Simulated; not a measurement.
# FeCo3: what a guessed cell relaxes into

The task: take a trial cell of FeCo3 to zero force and stress.

Computed with an electronic-structure code (DFT PBE, scalar-relativistic, plane waves, PAW, unless a step's input says otherwise).

## Step 1: The structure to begin with

Symmetry: P6/mmm, No. 191, hexagonal system. The conventional cell has a = 3.492 Å, b = 3.492 Å, c = 4.819 Å, α = 90.00°, β = 90.00°, γ = 120.00°. Around Fe (site symmetry 6/mmm) lie 2 Co at 2.41 Å. Around Co (site symmetry -6m2) lie 6 Co at 2.02 Å. Co (site symmetry 6/mmm) has 6 Co at 2.02 Å as nearest neighbours.

Coordinates:

```
CELL_PARAMETERS angstrom
3.49160 0.00000 0.00000
-1.74580 3.02382 0.00000
0.00000 0.00000 4.81868
ATOMIC_POSITIONS crystal
Fe 0.00000 0.00000 0.00000
Co 0.33333 0.66667 0.50000
Co 0.66667 0.33333 0.50000
Co 0.00000 0.00000 0.50000
```

Recipe of the guess: random cell by space group and Wyckoff sites (P6/mmm, No. 191). The dimensions are guesses.

## Step 2: A first look at the guess

The input, input.yaml:

```yaml
crystal:
  lattice:
    - [3.49160298, 0.0, 0.0]
    - [-1.74580149, 3.02381688, 0.0]
    - [0.0, 0.0, 4.81867597]
  atoms:
    - { symbol: Fe, position: [0.0, 0.0, 0.0], spin: -4.0 }
    - { symbol: Co, position: [0.33333333, 0.66666667, 0.5], spin: -3.0 }
    - { symbol: Co, position: [0.66666667, 0.33333333, 0.5], spin: -3.0 }
    - { symbol: Co, position: [0.0, 0.0, 0.5], spin: 3.0 }
basis:
  ecutwfc: 420
kpoints:
  mp_grid: { grid: [6, 6, 4] }
hamiltonian:
  xc: pbe
scf:
  occupations: { method: gaussian, width: 0.1 }
  lower_state_search: "off"
output:
  forces: true
  stress: true
  eigenvalues: true
  populations: true
magnetization:
  spin_polarized: true
```

Command:

```
$ dft run input.yaml --threads 1 --pin off --max-ram 2560MiB --backend cpu --events-out ev --progress --plain --runs-dir out
```

Log (excerpt; [...] marks lines left out):

```text
[...]
SCF converged after 33 iterations
Magnetization: -7.2812 μB (29.8594 up, 37.1406 down)
Absolute magnetization: 7.5211 μB (∫|ρ↑−ρ↓|, with the PAW one-centre terms)
Spin contamination: 0.0925 ħ² per cell (⟨S²⟩ above its minimum at these occupations)
Per-site moments (μB) at R_I (Å): [(-3.203733279625936, 0.9938519188125), (-1.3309531964736077, 0.8315496420837993), (-1.3309531964736079, 0.8315496420837993), (-1.2545804130832092, 0.8315496420837993)]
Free energy (F): -19850.327620 eV
[...]
E sigma→0 (E₀):  -19850.310917 eV
Entropy (-TS):   -0.033407 eV (-8.352 meV/atom)
Fermi energy:    16.021521 eV
[...]
--- Forces (eV/Å), atoms counted from 1 ---
  atom   1  Fe    -0.00000000    -0.00000000     0.00000000
  atom   2  Co     0.00000000    -0.00000000    -0.00000000
  atom   3  Co    -0.00000000     0.00000000     0.00000000
  atom   4  Co    -0.00000000     0.00000000     0.00000000
[...]
--- Stress (GPa, compression-positive) ---
      116.053730      -0.000000      -0.000000
        0.000000     116.053730       0.000000
       -0.000000       0.000000     -16.137546
  P = ⅓ Tr σ = 71.9900 GPa (719.900 kbar)
--- Band table (eV; the first three rows and the last of 42) ---
[...]
--- Löwdin populations: 4 sites ---
  site symbol       q [e]    m [muB]
     0     Fe     15.5544    -3.3860
     1     Co     16.8761    -1.3672
     2     Co     16.8761    -1.3672
     3     Co     16.9570    -1.2847
  spilling = 0.010990 (of n_electrons = 67.000000)
```

Run time: 18 s. Hardware: 1 thread of Arm Neoverse V2, shared host; peak memory 0.38 GiB.

Per atom:

```tsv
atom	moment in the atom's sphere (μB)	Löwdin electrons
Fe1	-3.20	15.55
Co2	-1.33	16.88
Co3	-1.33	16.88
Co4	-1.25	16.96
```

The Löwdin counts miss 0.74 of the 67 electrons, which the atomic orbitals do not span, so they are no charges.

The probe gives pressure 72.0 GPa, largest force 0.00 eV/Å, gap on this mesh none (metal). A guess like this is first relaxed loosely on the coarse mesh.

(Part 1 of 3 ends here.)
